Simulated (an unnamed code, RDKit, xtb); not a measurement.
**C4H10GeS: ranking a sample of isomers**

Which of a sample of isomers of C4H10GeS is the most stable in the gas at 298.15 K, and what are its properties? The sample is small against all isomers, and the most stable one of this formula need not be in it.

Plan: many cheap relaxations first (GFN2-xTB), then density-functional screening, relaxation at r2SCAN-D4/def2-SVP, vibrations (at GFN2-xTB) and a final energy. The numbers are computed, not measured.

## Step 1: Possible bonding patterns

Isomers were taken from a list of plausible structures; this is a sample, not all of them. That gives 13 candidates.

| label | SMILES | spin |
| --- | --- | --- |
| c009 | C=CCC[S][GeH3] | singlet |
| c402 | C[C]1(C)C[S][GeH2]1 | singlet |
| c450 | C1CS[CH2][GeH2][CH2]1 | singlet |
| c474 | C=C[CH2][GeH2][S]C | singlet |
| c491 | C[S][GeH2][CH]1CC1 | singlet |
| c543 | C[S][GeH]1[CH2]C[CH2]1 | singlet |
| c651 | [CH3][Ge]1([CH3])[CH2]C[S]1 | singlet |
| c675 | C=C(C)[CH2][GeH2][SH] | singlet |
| c732 | S[C@@H]1C[CH2][GeH2][CH2]1 | singlet |
| c734 | [CH3][GeH2][C@@H]1C[C@@H]1S | singlet |
| c889 | SC[C]1([GeH3])CC1 | singlet |
| c933 | [GeH3][S]CC1CC1 | singlet |
| c950 | CS/C=[C](/C)[GeH3] | singlet |

Candidates are built by distance geometry, with a force field where one applies, in up to four conformers (letters a to d).

## Step 2: Cheap relaxation of all starts

All 35 starts are relaxed the same way. One of them, c889a (taken from a list of plausible isomers, embedded by distance geometry and UFF), in full:

start.xyz reads:

```xyz
16
c889a
C     -0.165434     2.964852    -0.575597
C      0.331311     1.530236    -0.492047
C      0.178505     0.801395     0.832681
C      1.512802     1.302153     0.464815
Ge     0.398340     0.382529    -2.100071
S     -1.983673     2.872641    -0.959742
H     -2.109154     4.311992    -1.010596
H     -0.006453     3.508375     0.349251
H      0.281170     3.471395    -1.402372
H     -1.035171     0.166703    -2.636510
H      1.048266    -0.941815    -1.753690
H      1.264358     1.099264    -3.190401
H      0.069913    -0.268767     0.761278
H     -0.361411     1.382045     1.609192
H      2.248755     0.567561     0.209429
H      1.811609     2.223224     1.043568
```

Started as:

```bash
xtb start.xyz --gfn 2 --opt
```

Log (excerpt; [...] marks lines left out):

```text
* xtb version 6.7.1
[...]
          :  # basis functions                  46          :
[...]
          :  # electrons                        36          :
[...]
          :  Hamiltonian                  GFN2-xTB          :
[...]
          :  net charge                          0          :
          :  unpaired electrons                  0          :
[...]
   *** convergence criteria satisfied after 12 iterations ***
[...]
   *** GEOMETRY OPTIMIZATION CONVERGED AFTER 21 ITERATIONS ***
[...]
   *** convergence criteria satisfied after 3 iterations ***
[...]
         ::                     SUMMARY                     ::
         :::::::::::::::::::::::::::::::::::::::::::::::::::::
         :: total energy             -18.792993535529 Eh    ::
         :: gradient norm              0.000979371871 Eh/a0 ::
         :: HOMO-LUMO gap              4.537808089480 eV    ::
         ::.................................................::
         :: SCC energy               -19.006888099708 Eh    ::
         :: -> isotropic ES            0.003629951065 Eh    ::
         :: -> anisotropic ES          0.002998493671 Eh    ::
         :: -> anisotropic XC          0.010917347165 Eh    ::
         :: -> dispersion             -0.012197547518 Eh    ::
         :: repulsion energy           0.213894564179 Eh    ::
         :: add. restraining           0.000000000000 Eh    ::
         :: total charge              -0.000000000000 e     ::
         :::::::::::::::::::::::::::::::::::::::::::::::::::::
[...]
        18        2.0000           -0.3743257             -10.1859 (HOMO)
        19                         -0.2075643              -5.6481 (LUMO)
[...]
     #   Z          covCN         q      C6AA      α(0)
     1   6          3.816     0.006    20.461     6.438
     2   6          3.873    -0.031    21.080     6.528
     3   6          3.817    -0.061    21.664     6.624
     4   6          3.813    -0.066    21.754     6.639
     5  32          3.806     0.102   169.631    23.375
     6  16          2.010    -0.272   152.804    20.805
     7   1          0.923     0.161     1.322     1.798
     8   1          0.924     0.036     2.503     2.474
     9   1          0.925     0.035     2.513     2.479
    10   1          0.940     0.000     3.049     2.730
    11   1          0.938    -0.029     3.608     2.970
    12   1          0.939    -0.013     3.286     2.834
    13   1          0.925     0.036     2.499     2.472
    14   1          0.926     0.031     2.576     2.510
[...]
     #   Z sym  total        # sym  WBO       # sym  WBO       # sym  WBO
 ---------------------------------------------------------------------------
     1   6      3.976 --     2      1.022     6      0.989     9      0.976
                             8      0.975
     2   6      3.933 --     1      1.022     3      0.968     4      0.958
                             5      0.842
     3   6      3.950 --     4      0.993    14      0.977    13      0.974
                             2      0.968
     4   6      3.949 --     3      0.993    16      0.978    15      0.973
                             2      0.958
     5  32      3.528 --    11      0.865    12      0.864    10      0.861
                             2      0.842
     6  16      2.051 --     1      0.989     7      0.959
     7   1      0.974 --     6      0.959
     8   1      0.999 --     1      0.975
[...]
molecular dipole:
                 x           y           z       tot (Debye)
 q only:        0.383       0.220      -0.078
   full:        0.651       0.581       0.351       2.390
molecular quadrupole (traceless):
[...]
          | TOTAL ENERGY              -18.792993535529 Eh   |
          | GRADIENT NORM               0.000979371871 Eh/α |
          | HOMO-LUMO GAP               4.537808089480 eV   |
           -------------------------------------------------
[...]
```

## Step 3: What the search left

35 of the 35 relaxations converged; 1 ended on a minimum already found. 34 distinct structures remain, the lowest 22 here:

| label | start | SMILES after | spin | energy (kcal/mol) |
| --- | --- | --- | --- | --- |
| c402a | drawn | C[C]1(C)C[S][GeH2]1 | singlet | 0.0 |
| c675c | drawn | C=C(C)[CH2][GeH2][SH] | singlet | 5.1 |
| c933b | drawn | [GeH3][S]CC1CC1 | singlet | 6.3 |
| c675b | drawn | C=C(C)[CH2][GeH2][SH] | singlet | 6.4 |
| c675d | drawn | C=C(C)[CH2][GeH2][SH] | singlet | 6.5 |
| c933c | drawn | [GeH3][S]CC1CC1 | singlet | 6.7 |
| c651a | drawn | [CH3][Ge]1([CH3])[CH2]C[S]1 | singlet | 7.6 |
| c675a | drawn | C=C(C)[CH2][GeH2][SH] | singlet | 7.8 |
| c933a | drawn | [GeH3][S]CC1CC1 | singlet | 8.5 |
| c732b | drawn | S[C@@H]1C[CH2][GeH2][CH2]1 | singlet | 12.9 |
| c009a | drawn | C=CCC[S][GeH3] | singlet | 12.9 |
| c732c | drawn | S[C@@H]1C[CH2][GeH2][CH2]1 | singlet | 13.0 |
| c009b | drawn | C=CCC[S][GeH3] | singlet | 13.1 |
| c009d | drawn | C=CCC[S][GeH3] | singlet | 13.1 |
| c491a | drawn | C[S][GeH2][CH]1CC1 | singlet | 13.3 |
| c009c | drawn | C=CCC[S][GeH3] | singlet | 13.4 |
| c491c | drawn | C[S][GeH2][CH]1CC1 | singlet | 13.6 |
| c491b | drawn | C[S][GeH2][CH]1CC1 | singlet | 13.7 |
| c732a | drawn | S[C@@H]1C[CH2][GeH2][CH2]1 | singlet | 13.9 |
| c543b | drawn | C[S][GeH]1[CH2]C[CH2]1 | singlet | 14.2 |
| c543a | drawn | C[S][GeH]1[CH2]C[CH2]1 | singlet | 14.4 |
| c450a | drawn | C1CS[CH2][GeH2][CH2]1 | singlet | 17.8 |

## Step 4: Second filter: single points

A choice of the minima (the low ones first, few conformers of a pattern, up to a cap) and the lowest that fell apart get a single point at r2SCAN-D4/def2-SVP on the tight-binding geometry, and one at HF/STO-3G for comparison. The lowest singlets are also tried as triplets at the same geometry (label ending in t). Within 30 kcal/mol but not screened, among others: c675d, c675a, c933a, c009d, c009c, c491b, c732a, c474b, c474c, c474a and 2 more. The first, c402a:

input.yaml reads:

```yaml
crystal:
  periodic: [false, false, false]
  atoms:
    - {symbol: C, position_ang: [0.593537, 2.282954, -1.610340]}
    - {symbol: C, position_ang: [0.561008, 0.777054, -1.399094]}
    - {symbol: C, position_ang: [-0.862780, 0.248322, -1.466188]}
    - {symbol: C, position_ang: [1.246127, 0.380742, -0.076607]}
    - {symbol: Ge, position_ang: [1.861853, -0.235921, -2.573240]}
    - {symbol: S, position_ang: [2.678194, -0.678819, -0.561368]}
    - {symbol: H, position_ang: [0.165539, 2.537288, -2.579182]}
    - {symbol: H, position_ang: [0.020358, 2.791548, -0.834898]}
    - {symbol: H, position_ang: [1.618602, 2.653312, -1.581761]}
    - {symbol: H, position_ang: [-0.877922, -0.834338, -1.337254]}
    - {symbol: H, position_ang: [-1.476742, 0.697030, -0.684640]}
    - {symbol: H, position_ang: [-1.307589, 0.483487, -2.432384]}
    - {symbol: H, position_ang: [1.626311, 1.236872, 0.477477]}
    - {symbol: H, position_ang: [0.598235, -0.198543, 0.578183]}
    - {symbol: H, position_ang: [2.795584, 0.541827, -3.492017]}
    - {symbol: H, position_ang: [1.369317, -1.449636, -3.351393]}
basis:
  gaussian:
    orbitals: def2-SVP
hamiltonian:
  xc: {name: r2SCAN}
  dispersion: d4
scf:
  lower_state_search: "off"
```

Started as:

```bash
dft run input.yaml --threads 4 --pin off --max-ram 7830MiB --events-out events.jsonl --progress --plain --runs-dir runs
```

Log (excerpt; [...] marks lines left out):

```text
Warning: RAYON_NUM_THREADS=4 ignored (pool sized by the plan → 4); use --threads N
Functional definition: r2SCAN
  name "r2SCAN"
[...]
1768 factors; their error is unknown
[...]
mean field -71647.79323218 eV, -2633.0078366640 hartree, gradient 3.7e-6 eV, S^2 0.000000; 0 other end points of the search recorded, 0 dependent functions left out
reference -71647.79324363 eV, -2633.0078370849 hartree; 41, 41 occupied and 115, 115 virtual orbitals, 1768 factors
Total energy: -71647.90864984 eV, -2633.0120781848 hartree
Checks for a lower state left out: stability, starts, cluster_reference, orbital_swaps, neighbouring_geometries, increment
```

Run time: 2.4 s. Hardware: 4 threads of Arm Neoverse V1, shared host; peak memory 0.23 GiB.

Relative energies in kcal/mol, each column from its lowest structure that stays in one piece:

| label | SMILES | spin | GFN2-xTB | HF/STO-3G | r2SCAN-D4/def2-SVP |
| --- | --- | --- | --- | --- | --- |
| c651a | [CH3][Ge]1([CH3])[CH2]C[S]1 | singlet | 7.6 | 0.0 | 0.0 |
| c675c | C=C(C)[CH2][GeH2][SH] | singlet | 5.1 | 40.5 | 11.7 |
| c402a | C[C]1(C)C[S][GeH2]1 | singlet | 0.0 | 16.9 | 12.4 |
| c675b | C=C(C)[CH2][GeH2][SH] | singlet | 6.4 | 39.9 | 13.4 |
| c732b | S[C@@H]1C[CH2][GeH2][CH2]1 | singlet | 12.9 | 12.5 | 15.7 |
| c732c | S[C@@H]1C[CH2][GeH2][CH2]1 | singlet | 13.0 | 14.6 | 15.8 |
| c543b | C[S][GeH]1[CH2]C[CH2]1 | singlet | 14.2 | 17.7 | 16.1 |
| c543a | C[S][GeH]1[CH2]C[CH2]1 | singlet | 14.4 | 18.7 | 16.6 |
| c450a | C1CS[CH2][GeH2][CH2]1 | singlet | 17.8 | 11.0 | 17.5 |
| c450b | C1CS[CH2][GeH2][CH2]1 | singlet | 17.9 | 9.6 | 18.2 |
| c491a | C[S][GeH2][CH]1CC1 | singlet | 13.3 | 34.0 | 24.0 |
| c491c | C[S][GeH2][CH]1CC1 | singlet | 13.6 | 34.9 | 24.8 |
| c009a | C=CCC[S][GeH3] | singlet | 12.9 | 45.2 | 26.8 |
| c009b | C=CCC[S][GeH3] | singlet | 13.1 | 45.2 | 26.9 |
| c933b | [GeH3][S]CC1CC1 | singlet | 6.3 | 39.1 | 27.2 |
| c933c | [GeH3][S]CC1CC1 | singlet | 6.7 | 39.2 | 27.9 |
| c675ct | C=C(C)[CH2][GeH2][SH] | triplet | – | – | 105.7 |
| c651at | [CH3][Ge]1([CH3])[CH2]C[S]1 | triplet | – | – | 112.4 |
| c402at | C[C]1(C)C[S][GeH2]1 | triplet | – | – | 119.7 |

Measured from c651a, GFN2-xTB misplaces c933c by 29 kcal/mol against r2SCAN-D4/def2-SVP, so minima dropped on its energies alone could hide the lowest isomer.

## Step 5: Relaxing the best candidates

6 candidates are relaxed at r2SCAN-D4/def2-SVP (chosen among the lowest in one piece, one conformer a pattern). The first, c651a:

input.yaml reads:

```yaml
crystal:
  periodic: [false, false, false]
  atoms:
    - {symbol: C, position_ang: [0.080845, 0.924136, -3.581318]}
    - {symbol: C, position_ang: [-1.410333, 0.715770, -0.615269]}
    - {symbol: C, position_ang: [1.883103, -0.170758, -0.889899]}
    - {symbol: C, position_ang: [2.676170, 1.033651, -0.372553]}
    - {symbol: Ge, position_ang: [0.325651, 0.888503, -1.595856]}
    - {symbol: S, position_ang: [1.664332, 2.513571, -0.805736]}
    - {symbol: H, position_ang: [-0.344088, -0.013435, -3.924226]}
    - {symbol: H, position_ang: [-0.588598, 1.733388, -3.856171]}
    - {symbol: H, position_ang: [1.036083, 1.081189, -4.072893]}
    - {symbol: H, position_ang: [-1.899579, -0.216931, -0.875781]}
    - {symbol: H, position_ang: [-2.065642, 1.540309, -0.879169]}
    - {symbol: H, position_ang: [-1.238482, 0.738722, 0.456306]}
    - {symbol: H, position_ang: [1.639351, -0.868975, -0.090333]}
    - {symbol: H, position_ang: [2.434232, -0.718001, -1.653692]}
    - {symbol: H, position_ang: [2.810821, 1.023424, 0.707239]}
    - {symbol: H, position_ang: [3.650167, 1.141176, -0.845391]}
basis:
  gaussian:
    orbitals: def2-SVP
hamiltonian:
  xc: r2scan
  dispersion: d4
scf:
  lower_state_search: off
relax:
  f_tol: 0.006
```

Started as:

```bash
dft run input.yaml --threads 4 --pin off --max-ram 7830MiB --events-out events.jsonl --progress --plain --runs-dir runs
```

Log (excerpt; [...] marks lines left out):

```text
Warning: RAYON_NUM_THREADS=4 ignored (pool sized by the plan → 4); use --threads N
[...]
Functional definition: r2SCAN
  name "r2SCAN"
[...]
1768 factors; their error is unknown
[...]
mean field -71648.34258168 eV, -2633.0280248858 hartree, gradient 4.0e-6 eV, S^2 0.000000; 0 other end points of the search recorded, 0 dependent functions left out
[...]
reference -71648.34259331 eV, -2633.0280253134 hartree; 41, 41 occupied and 115, 115 virtual orbitals, 1768 factors
relax step   1: F+E_penalty+E_count = -71648.44849705 eV  Δ(F+E_penalty+E_count) = +0.000e0 eV  max|allowed force component| = 1.148e0 eV/Å  Δτ_max = 0.0000 Å  (19 SCF iters, accepted)
[...]
relax step   5: F+E_penalty+E_count = -71648.55327127 eV  Δ(F+E_penalty+E_count) = -1.777e-4 eV  max|allowed force component| = 1.378e-2 eV/Å  Δτ_max = 0.0060 Å  (13 SCF iters, accepted)
[...]
Atom 7 at    -0.586005     1.745293    -3.811946 Å, force     0.000243     0.001371     0.000964 eV/Å
Atom 8 at     1.037707     1.036485    -4.038052 Å, force     0.001341     0.000375     0.000230 eV/Å
Atom 9 at    -1.855310    -0.231359    -0.941884 Å, force     0.001071    -0.000514    -0.001007 eV/Å
Atom 10 at    -2.034505     1.544341    -0.913282 Å, force     0.000526     0.001133    -0.000429 eV/Å
Atom 11 at    -1.203164     0.716264     0.432943 Å, force     0.001071     0.000104     0.001095 eV/Å
Atom 12 at     1.589166    -0.872470    -0.110702 Å, force    -0.000222    -0.000965    -0.000298 eV/Å
Atom 13 at     2.393480    -0.711236    -1.690134 Å, force    -0.000600     0.001045    -0.002049 eV/Å
Atom 14 at     2.808850     1.022163     0.719240 Å, force    -0.002117    -0.000015    -0.000066 eV/Å
Atom 15 at     3.662053     1.139884    -0.836748 Å, force    -0.000351     0.000044     0.000041 eV/Å
Dipole moment:    -0.182947    -0.487816    -0.122936 e Å
Checks for a lower state left out: stability, starts, cluster_reference, orbital_swaps, neighbouring_geometries, increment
```

Wall time 16 s (4 threads of Arm Neoverse V1, shared host); peak memory 0.24 GiB.

Energy change by step (eV): 0.0000, -0.0913, -0.1033, -0.1046, -0.1048, -0.1048.

After the run. Bond lengths: C3–C4 1.547 Å, C1–Ge5 1.951 Å, C2–Ge5 1.951 Å, C3–Ge5 1.974 Å, C4–S6 1.872 Å, Ge5–S6 2.257 Å, C1–H7 1.102 Å, C1–H8 1.101 Å, C1–H9 1.099 Å, C2–H10 1.102 Å, C2–H11 1.101 Å, C2–H12 1.099 Å, C3–H13 1.101 Å, C3–H14 1.101 Å, C4–H15 1.101 Å, C4–H16 1.101 Å. Some angles: C3–C4–S6 105.5°, C4–C3–Ge5 95.9°, C1–Ge5–C2 110.9°, C1–Ge5–C3 116.9°, C1–Ge5–S6 114.6°, C2–Ge5–C3 116.9°, C2–Ge5–S6 114.5°, C3–Ge5–S6 80.0°, C4–S6–Ge5 78.5°, C3–C4–H15 112.7°.

## Step 6: The relaxed candidates

| label | spin | r2SCAN-D4/def2-SVP (kcal/mol) | r2SCAN-D4/def2-SVP, relaxed (kcal/mol) | time |
| --- | --- | --- | --- | --- |
| c651a | singlet | 0.0 | 0.0 | 16 s |
| c675c | singlet | 11.7 | 11.7 | 54 s |
| c402a | singlet | 12.4 | 13.2 | 14 s |
| c732b | singlet | 15.7 | 16.3 | 23 s |
| c543b | singlet | 16.1 | 16.7 | 25 s |
| c450a | singlet | 17.5 | 18.1 | 25 s |

c651a: Bond lengths: C3–C4 1.547 Å, C1–Ge5 1.951 Å, C2–Ge5 1.951 Å, C3–Ge5 1.974 Å, C4–S6 1.872 Å, Ge5–S6 2.257 Å, C1–H7 1.102 Å, C1–H8 1.101 Å, C1–H9 1.099 Å, C2–H10 1.102 Å, C2–H11 1.101 Å, C2–H12 1.099 Å, C3–H13 1.101 Å, C3–H14 1.101 Å, C4–H15 1.101 Å, C4–H16 1.101 Å. Some angles: C3–C4–S6 105.5°, C4–C3–Ge5 95.9°, C1–Ge5–C2 110.9°, C1–Ge5–C3 116.9°, C1–Ge5–S6 114.6°, C2–Ge5–C3 116.9°, C2–Ge5–S6 114.5°, C3–Ge5–S6 80.0°, C4–S6–Ge5 78.5°, C3–C4–H15 112.7°.

c675c: Bond lengths: C1–C2 1.347 Å, C2–C3 1.503 Å, C2–C4 1.499 Å, C4–Ge5 1.979 Å, Ge5–S6 2.228 Å, C1–H7 1.094 Å, C1–H8 1.095 Å, C3–H9 1.104 Å, C3–H10 1.099 Å, C3–H11 1.104 Å, C4–H12 1.101 Å, C4–H13 1.104 Å, Ge5–H14 1.536 Å, Ge5–H15 1.541 Å, S6–H16 1.357 Å. Some angles: C1–C2–C3 122.1°, C1–C2–C4 121.7°, C3–C2–C4 116.2°, C2–C4–Ge5 111.7°, C4–Ge5–S6 107.9°, C2–C1–H7 121.2°, C2–C1–H8 121.3°, C2–C3–H9 110.5°, C2–C3–H10 111.9°, C2–C3–H11 111.3°.

c402a: Bond lengths: C1–C2 1.527 Å, C2–C3 1.527 Å, C2–C4 1.563 Å, C2–Ge5 1.994 Å, C4–S6 1.866 Å, Ge5–S6 2.241 Å, C1–H7 1.103 Å, C1–H8 1.106 Å, C1–H9 1.102 Å, C3–H10 1.102 Å, C3–H11 1.106 Å, C3–H12 1.103 Å, C4–H13 1.102 Å, C4–H14 1.102 Å, Ge5–H15 1.542 Å, Ge5–H16 1.542 Å. Some angles: C1–C2–C3 111.3°, C1–C2–C4 111.8°, C1–C2–Ge5 113.3°, C3–C2–C4 111.8°, C3–C2–Ge5 113.3°, C4–C2–Ge5 94.3°, C2–C4–S6 106.1°, C2–Ge5–S6 80.6°, C4–S6–Ge5 78.9°, C2–C1–H7 111.4°.

c732b: Bond lengths: C1–C2 1.539 Å, C2–C3 1.537 Å, C1–C4 1.535 Å, C3–Ge5 1.979 Å, C4–Ge5 1.978 Å, C1–S6 1.837 Å, S6–H7 1.353 Å, C1–H8 1.107 Å, C2–H9 1.103 Å, C2–H10 1.107 Å, C3–H11 1.103 Å, C3–H12 1.100 Å, Ge5–H13 1.538 Å, Ge5–H14 1.538 Å, C4–H15 1.099 Å, C4–H16 1.104 Å. Some angles: C1–C2–C3 109.3°, C2–C1–C4 109.6°, C2–C1–S6 113.2°, C4–C1–S6 114.1°, C2–C3–Ge5 103.4°, C1–C4–Ge5 103.0°, C3–Ge5–C4 92.9°, C1–C2–H9 110.2°, C1–C2–H10 108.1°, C3–C2–H9 112.5°.

## Step 7: Are they minima? Harmonic frequencies

The lowest few in one piece go on as finalists (c732b, c543b, c450a drop out). In this search the thermal terms come from GFN2-xTB at its own nearest minimum. The first, c651a:

start.xyz reads:

```xyz
16
c651a
C      0.074781     0.913751    -3.521812
C     -1.362208     0.711545    -0.654953
C      1.859350    -0.156398    -0.902736
C      2.667507     1.051604    -0.372356
Ge     0.339994     0.901249    -1.589209
S      1.654567     2.563093    -0.811575
H     -0.392229    -0.028468    -3.851537
H     -0.586005     1.745293    -3.811946
H      1.037707     1.036485    -4.038052
H     -1.855310    -0.231359    -0.941884
H     -2.034505     1.544341    -0.913282
H     -1.203164     0.716264     0.432943
H      1.589166    -0.872470    -0.110702
H      2.393480    -0.711236    -1.690134
H      2.808850     1.022163     0.719240
H      3.662053     1.139884    -0.836748
```

Started as:

```bash
xtb start.xyz --gfn 2 --ohess tight
```

Log (excerpt; [...] marks lines left out):

```text
* xtb version 6.7.1
[...]
          :  # basis functions                  46          :
[...]
          :  # electrons                        36          :
[...]
          :  Hamiltonian                  GFN2-xTB          :
[...]
          :  net charge                          0          :
          :  unpaired electrons                  0          :
[...]
   *** convergence criteria satisfied after 13 iterations ***
[...]
   *** GEOMETRY OPTIMIZATION CONVERGED AFTER 7 ITERATIONS ***
[...]
   *** convergence criteria satisfied after 3 iterations ***
[...]
         ::                     SUMMARY                     ::
         :::::::::::::::::::::::::::::::::::::::::::::::::::::
         :: total energy             -18.827568271873 Eh    ::
         :: gradient norm              0.000188050206 Eh/a0 ::
         :: HOMO-LUMO gap              3.821163221761 eV    ::
         ::.................................................::
         :: SCC energy               -19.038906040666 Eh    ::
         :: -> isotropic ES            0.005339850953 Eh    ::
         :: -> anisotropic ES          0.002002461882 Eh    ::
         :: -> anisotropic XC          0.012342820679 Eh    ::
         :: -> dispersion             -0.011254610465 Eh    ::
         :: repulsion energy           0.211337768793 Eh    ::
         :: add. restraining           0.000000000000 Eh    ::
         :: total charge               0.000000000000 e     ::
         :::::::::::::::::::::::::::::::::::::::::::::::::::::
[...]
        18        2.0000           -0.3491178              -9.5000 (HOMO)
        19                         -0.2086927              -5.6788 (LUMO)
[...]
molecular dipole:
                 x           y           z       tot (Debye)
 q only:       -0.689      -0.886      -0.404
   full:       -0.537      -1.296      -0.349       3.675
molecular quadrupole (traceless):
[...]
          | TOTAL ENERGY              -18.827568271877 Eh   |
          | TOTAL ENTHALPY            -18.690265346682 Eh   |
          | TOTAL FREE ENERGY         -18.737654053896 Eh   |
          | GRADIENT NORM               0.000187955580 Eh/α |
[...]
```

Hardware: 4 threads of Arm Neoverse V1, shared host.

## Step 8: Thermal terms of the finalists

As xtb prints them, at 298.15 K, with its own treatment of low modes:

| label | SMILES | spin | lowest mode (cm⁻¹) | zero-point (kcal/mol) | G − E (kcal/mol) |
| --- | --- | --- | --- | --- | --- |
| c651a | [CH3][Ge]1([CH3])[CH2]C[S]1 | singlet | 8i | 79.3 | 56.4 |
| c675c | C=C(C)[CH2][GeH2][SH] | singlet | 39 | 74.7 | 52.6 |
| c402a | C[C]1(C)C[S][GeH2]1 | singlet | 24i | 77.8 | 57.6 |

c651a, c402a keep an imaginary mode, a small one that points to a nearly free motion; the harmonic terms are rough for it.

(Continued in part 2 of 2.)
